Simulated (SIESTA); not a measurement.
ZrB under changes of volume

One of the cells (12.819 Å³/atom); the others are scaled copies at fixed shape and fractional positions:

```
Zr B
1.0
     0.00000    2.34040    2.34040
     2.34040    0.00000    2.34040
     2.34040    2.34040    0.00000
Zr B
1 1
Direct
  0.00000 0.00000 0.00000
  0.50000 0.50000 0.50000
```

| Quantity | Value |
| --- | --- |
| Program | SIESTA 5.4.2 |
| Functional | PBEsol |
| Potentials or basis | PseudoDojo 0.4 standard (PBEsol files) |
| Basis | DZP (energy shift 0.003 Ry; two zetas on semicore shells) |
| Grid cutoff | 800 Ry |
| Energy shift | 0.003 Ry |
| k mesh | 10 × 10 × 10 |
| Occupations | fermi-dirac, width 0.05 eV |
| Spin | no spin polarisation |

```csv
volume (Å³/atom),energy over the lowest point (meV/atom),pressure (GPa)
11.814,?,?
12.065,220.58,42.6
12.317,158.89,36.3
12.819,63.39,25.1
13.071,28.04,20.2
13.322,0.00,15.7
```

Q: What does the run at 11.814 Å³/atom give?

A: Energy over the lowest point 292.66 meV/atom; pressure 49.5 GPa.

Worked out: A Birch-Murnaghan fit of order 3 (a polynomial in V^(-2/3)) to the other rows has no minimum within the range. It gives 292.34 meV/atom at 11.814 Å³/atom, against the run's 292.66, and -dE/dV = 49.2 GPa, against 49.5.

Energies are extrapolated to zero smearing.

Caveats: the basis of atomic orbitals isn't converged, which shifts pressures, moduli and gaps.

Run times: 6 timed runs behind this (PBEsol single point; inputs of 2 atoms) needed 91 s to 2 min of wall time each (median 96 s), on one thread of Arm Neoverse V1. Launch command of the longest: `siesta < ZrB.fdf > ZrB.out 2>&1`. The hosts were shared, so the times are rough.
